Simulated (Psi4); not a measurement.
**r2SCAN/def2-SVPD (core potential) run of CH4AlIn (SMILES [CH2]1[AlH][InH]1)**

Aim: the vertical electron affinity of CH4AlIn at r2SCAN/def2-SVPD (core potential), from 2 runs. 

Program for the calculation: Psi4 1.11.

1 further run of the same task is left out (set aside as unsound or not needed).

### Step 1. The molecule

The species is CH4AlIn (7 atoms), meant as a singlet with charge 0. SMILES: `[CH2]1[AlH][InH]1`. The coordinates come from a PBE0-D4/def2-TZVP relaxation.

Bond lengths: C1–Al2 1.874 Å, Al2–In3 2.543 Å, C1–H4 1.102 Å, C1–H5 1.092 Å, Al2–H6 1.584 Å, In3–H7 1.731 Å. Angles: C1–Al2–In3 65.0°, C1–Al2–H6 138.7°, In3–Al2–H6 138.8°, Al2–C1–H4 120.2°, Al2–C1–H5 127.0°, Al2–In3–H7 161.6°, H4–C1–H5 107.9°.

### Step 2. Energy and forces at r2SCAN/def2-SVPD (core potential)

job.py reads:

```python
import psi4

psi4.set_memory('1600 MB')
psi4.set_num_threads(1)
psi4.core.set_output_file('psi4.out', False)

molecule = psi4.geometry("""
C     -0.613000     0.132400    -0.657400
Al    -0.455200     0.915100     1.037900
In     1.229300    -0.924400     0.544100
H     -0.896900    -0.927600    -0.754800
H     -0.866200     0.635300    -1.593000
H     -0.487600     2.358400     1.689000
H      2.089500    -2.189200    -0.265800
symmetry c1
""")

psi4.set_options({
    'basis': 'def2-SVPD',
    'puream': True,
    'e_convergence': 1e-09,
    'd_convergence': 1e-08,
    'scf_type': 'pk',
    'dft_radial_points': 99,
    'dft_spherical_points': 590,
})

energy_value, wavefunction = psi4.gradient('R2SCAN', return_wfn=True)
print('gradient / Eh bohr^-1')
print(energy_value.np.round(6))
print(f'energy = {wavefunction.energy():.10f} Eh')
for k, v in sorted(psi4.core.scalar_variables().items()):
    print(f'{k:45s} {v:18.10f}')
```

Command:

```bash
$ python job.py
```

psi4.out:

```text
[...]
    !!!  WARNING: ECP capability is in beta. Please check occupations closely.  !!!
[...]
  Running in c1 symmetry.
[...]
  Nuclear repulsion =  142.991862818246489
[...]
  Multiplicity = 1
[...]
  Nalpha       = 22
  Nbeta        = 22
[...]
    Number of basis functions: 108
[...]
   @RKS iter   1:  -472.29039054888545   -3.89488e-01   9.25599e-03 DIIS/ADIIS
[...]
   @RKS iter  13:  -472.91138530335462   -1.69393e-11   8.59425e-09 DIIS
[...]
    Orbital Energies [Eh]
    ---------------------
    Doubly Occupied:
       1A    -55.753794     2A    -10.028335     3A     -4.616485
       4A     -4.066288     5A     -3.024143     6A     -3.016702
       7A     -3.012869     8A     -2.610275     9A     -2.606699
      10A     -2.601442    11A     -0.718879    12A     -0.715110
      13A     -0.710488    14A     -0.709347    15A     -0.705375
      16A     -0.608709    17A     -0.400755    18A     -0.367238
      19A     -0.339551    20A     -0.296027    21A     -0.220854
      22A     -0.185699
[...]
  @RKS Final Energy:  -472.91138530335462
   => Energetics <=
    Nuclear Repulsion Energy =            142.9918628182464886
    One-Electron Energy =               -1010.2870259924459333
    Two-Electron Energy =                 436.6193222021629481
    DFT Exchange-Correlation Energy =     -42.2355443313181951
    Empirical Dispersion Energy =           0.0000000000000000
    VV10 Nonlocal Energy =                  0.0000000000000000
    Total Energy =                       -472.9113853033546206
[...]
 Multipole Moments:
 ------------------------------------------------------------------------------------
     Multipole            Electronic (a.u.)      Nuclear  (a.u.)        Total (a.u.)
 ------------------------------------------------------------------------------------
 L = 1.  Multiply by 2.5417464519 to convert [e a0] to [Debye]
 Dipole X            :         33.7311602          -33.6014115            0.1297488
 Dipole Y            :        -29.2900114           29.2200690           -0.0699425
 Dipole Z            :          5.2926439           -5.1303252            0.1623187
 Magnitude           :                                                    0.2192580
[...]
  -Total Gradient:
     Atom            X                  Y                   Z
    ------   -----------------  -----------------  -----------------
       1       -0.000678263128    -0.001995810137    -0.000999259924
       2       -0.000012096336    -0.002344165082    -0.004177614193
       3       -0.001844709859     0.001152346658    -0.002876088242
       4        0.000609939883     0.005540378511     0.001456006317
       5        0.002160222733    -0.002402054299     0.005530178427
       6       -0.000055467023    -0.000632577661    -0.000173207593
       7       -0.000230911881     0.000790579335     0.001183140563
[...]
```

On the terminal:

```text
gradient / Eh bohr^-1
[[-6.780e-04 -1.996e-03 -9.990e-04]
 [-1.200e-05 -2.344e-03 -4.178e-03]
 [-1.845e-03  1.152e-03 -2.876e-03]
 [ 6.100e-04  5.540e-03  1.456e-03]
 [ 2.160e-03 -2.402e-03  5.530e-03]
 [-5.500e-05 -6.330e-04 -1.730e-04]
 [-2.310e-04  7.910e-04  1.183e-03]]
energy = -472.9113853034 Eh
CURRENT ENERGY                                   -472.9113853034
CURRENT REFERENCE ENERGY                         -472.9113853034
DD SOLVATION ENERGY                                 0.0000000000
DFT FUNCTIONAL TOTAL ENERGY                      -472.9113853034
DFT TOTAL ENERGY                                 -472.9113853034
DFT VV10 ENERGY                                     0.0000000000
DFT XC ENERGY                                     -42.2355443313
GRID ELECTRONS ALPHA                               22.0000005203
GRID ELECTRONS BETA                                22.0000005203
GRID ELECTRONS TOTAL                               44.0000010405
NUCLEAR REPULSION ENERGY                          142.9918628182
ONE-ELECTRON ENERGY                             -1010.2870259924
PCM POLARIZATION ENERGY                             0.0000000000
PE ENERGY                                           0.0000000000
SCF ITERATION ENERGY                             -472.9113853034
SCF ITERATIONS                                     13.0000000000
SCF TOTAL ENERGY                                 -472.9113853034
TWO-ELECTRON ENERGY                               436.6193222022
XC GRID RADIAL POINTS                              99.0000000000
XC GRID SPHERICAL POINTS                          590.0000000000
XC GRID TOTAL POINTS                           391142.0000000000
```

Run time: 56 s. Hardware: 1 thread of Intel Xeon 6975P-C (Granite Rapids), shared host; peak memory 0.6 GiB.

### Step 3. The doublet anion at the same level

input.json reads:

```json
{
 "schema_name": "qcschema_input",
 "schema_version": 1,
 "molecule": {
  "schema_name": "qcschema_molecule",
  "schema_version": 2,
  "symbols": ["C", "Al", "In", "H", "H", "H", "H"],
  "geometry": [-1.15840211, 0.25019974, -1.24230595, -0.86020333, 1.72928838, 1.96134674, 2.32304033, -1.74686283, 1.02819998, -1.69489536, -1.75290995, -1.42636528, -1.63688077, 1.20054301, -3.01033372, -0.92143046, 4.45673009, 3.19174742, 3.94858274, -4.13698843, -0.5022892],
  "molecular_charge": -1,
  "molecular_multiplicity": 2,
  "fix_symmetry": "c1"
 },
 "driver": "gradient",
 "model": {
  "method": "r2scan",
  "basis": "def2-SVPD"
 },
 "keywords": {
  "reference": "uks",
  "puream": true,
  "e_convergence": 1e-09,
  "d_convergence": 1e-08,
  "scf_type": "pk",
  "dft_radial_points": 99,
  "dft_spherical_points": 590,
  "maxiter": 100
 }
}
```

Command:

```bash
$ psi4 --qcschema input.json -n 1 --memory 1600MB
```

stdout:

```text
[...]
    !!!  WARNING: ECP capability is in beta. Please check occupations closely.  !!!
[...]
  Running in c1 symmetry.
[...]
  Nuclear repulsion =  142.991862899896006
[...]
  Multiplicity = 2
[...]
  Nalpha       = 23
  Nbeta        = 22
[...]
    Number of basis functions: 108
[...]
   @UKS iter   1:  -472.13966536453512   -1.96855e-01   1.00286e-02 DIIS/ADIIS
[...]
   @UKS iter  19:  -472.93849325199341   -1.35856e-11   5.95886e-09 DIIS
[...]
   @S^2 Observed:                7.656393292E-01
[...]
    Orbital Energies [Eh]
    ---------------------
    Alpha Occupied:
       1A    -55.569765     2A     -9.849372     3A     -4.419962
       4A     -3.882343     5A     -2.823363     6A     -2.821744
       7A     -2.818356     8A     -2.425655     9A     -2.422957
      10A     -2.418479    11A     -0.522223    12A     -0.518414
      13A     -0.514625    14A     -0.511592    15A     -0.510793
      16A     -0.434140    17A     -0.225297    18A     -0.197976
      19A     -0.166691    20A     -0.127628    21A     -0.047407
      22A     -0.014455    23A      0.048531
    Alpha Virtual:
      24A      0.086659    25A      0.121265    26A      0.128395
[...]
  @UKS Final Energy:  -472.93849325199341
   => Energetics <=
    Nuclear Repulsion Energy =            142.9918628998960060
    One-Electron Energy =               -1018.4703616170295390
    Two-Electron Energy =                 444.9583337453423155
    DFT Exchange-Correlation Energy =     -42.4183282802021751
    Empirical Dispersion Energy =           0.0000000000000000
    VV10 Nonlocal Energy =                  0.0000000000000000
    Total Energy =                       -472.9384932519934068
[...]
 Multipole Moments:
 ------------------------------------------------------------------------------------
     Multipole            Electronic (a.u.)      Nuclear  (a.u.)        Total (a.u.)
 ------------------------------------------------------------------------------------
 L = 1.  Multiply by 2.5417464519 to convert [e a0] to [Debye]
 Dipole X            :         34.0330405          -33.6014115            0.4316290
 Dipole Y            :        -29.9160430           29.2200690           -0.6959741
 Dipole Z            :          4.8367931           -5.1303252           -0.2935320
 Magnitude           :                                                    0.8699681
[...]
  -Total Gradient:
     Atom            X                  Y                   Z
    ------   -----------------  -----------------  -----------------
       1        0.009508892241     0.003939438463     0.012596568935
       2       -0.000218023134     0.014047547499    -0.015062876164
       3       -0.013338904845    -0.013567463821    -0.012066284165
       4        0.009109882599    -0.000929815753    -0.001619605706
       5       -0.005226431002    -0.003889755400     0.011040524267
       6       -0.000864681536    -0.006965387669     0.000319650918
       7        0.000907416998     0.007366665788     0.004755821933
[...]
```

The result, in JSON:

```text
{
 "driver": "gradient",
 "model": {
  "method": "r2scan",
  "basis": "def2-SVPD"
 },
 "success": true,
 "return_result": [0.009508892240654127, 0.003939438463017919, 0.012596568935191454, -0.00021802313375392235, 0.014047547499491539, -0.015062876164280953, -0.013338904844521673, -0.0135674638212461, -0.012066284165077143, 0.009109882599291824, -0.0009298157533583207, -0.0016196057062172267, -0.005226431002330903, -0.0038897554004106993, 0.011040524267284302, -0.0008646815364198644, -0.006965387668658216, 0.0003196509177084486, 0.0009074169982439401, 0.007366665788000132, 0.0047558219327089035],
 "properties": {
  "calcinfo_nbasis": 108,
  "calcinfo_nmo": 108,
  "calcinfo_nalpha": 23,
  "calcinfo_nbeta": 22,
  "calcinfo_natom": 7,
  "nuclear_repulsion_energy": 142.991862899896,
  "return_energy": -472.9384932519934,
  "return_gradient": [0.009508892240654127, 0.003939438463017919, 0.012596568935191454, -0.00021802313375392235, 0.014047547499491539, -0.015062876164280953, -0.013338904844521673, -0.0135674638212461, -0.012066284165077143, 0.009109882599291824, -0.0009298157533583207, -0.0016196057062172267, -0.005226431002330903, -0.0038897554004106993, 0.011040524267284302, -0.0008646815364198644, -0.006965387668658216, 0.0003196509177084486, 0.0009074169982439401, 0.007366665788000132, 0.0047558219327089035],
  "scf_one_electron_energy": -1018.4703616170295,
  "scf_two_electron_energy": 444.9583337453423,
  "scf_xc_energy": -42.418328280202175,
  "scf_dipole_moment": [0.4316289909030786, -0.6959740693671392, -0.2935320169022084],
  "scf_total_energy": -472.9384932519934,
  "scf_total_gradient": [0.009508892240654127, 0.003939438463017919, 0.012596568935191454, -0.00021802313375392235, 0.014047547499491539, -0.015062876164280953, -0.013338904844521673, -0.0135674638212461, -0.012066284165077143, 0.009109882599291824, -0.0009298157533583207, -0.0016196057062172267, -0.005226431002330903, -0.0038897554004106993, 0.011040524267284302, -0.0008646815364198644, -0.006965387668658216, 0.0003196509177084486, 0.0009074169982439401, 0.007366665788000132, 0.0047558219327089035],
  "scf_iterations": 19
 }
}
```

It took 1.9 min on 1 thread of Intel Xeon 6975P-C (Granite Rapids), shared host; peak memory 0.6 GiB.

### Step 4. Results

At r2SCAN/def2-SVPD (core potential):

| quantity | value |
| --- | --- |
| singlet CH4AlIn: total energy | -472.91139 Eh |
| singlet CH4AlIn: dipole moment | 0.56 D |
| singlet CH4AlIn: HOMO energy | -5.05 eV |
| singlet CH4AlIn: LUMO energy | -2.72 eV |
| singlet CH4AlIn: HOMO–LUMO gap | 2.33 eV |
| singlet CH4AlIn: largest force on an atom | 0.329 eV/Å |
| doublet anion: total energy | -472.93849 Eh |
| doublet anion: HOMO energy (highest over α and β) | 1.32 eV |
| doublet anion: LUMO energy (lowest over α and β) | 2.36 eV |
| doublet anion: ⟨S²⟩ | 0.766 |
| doublet anion: largest force on an atom | 1.159 eV/Å |
| vertical electron affinity (to the doublet anion) | 0.738 eV |

In words: At fixed nuclei the extra electron is bound by 0.74 eV (17.0 kcal/mol). The largest force (singlet CH4AlIn) is 0.33 eV/Å: the shape isn't a stationary point for this species at this level. The HOMO (doublet anion) lies at positive energy, 1.32 eV, as semi-local functionals often give for anions; only total energies tell whether the electron is bound.
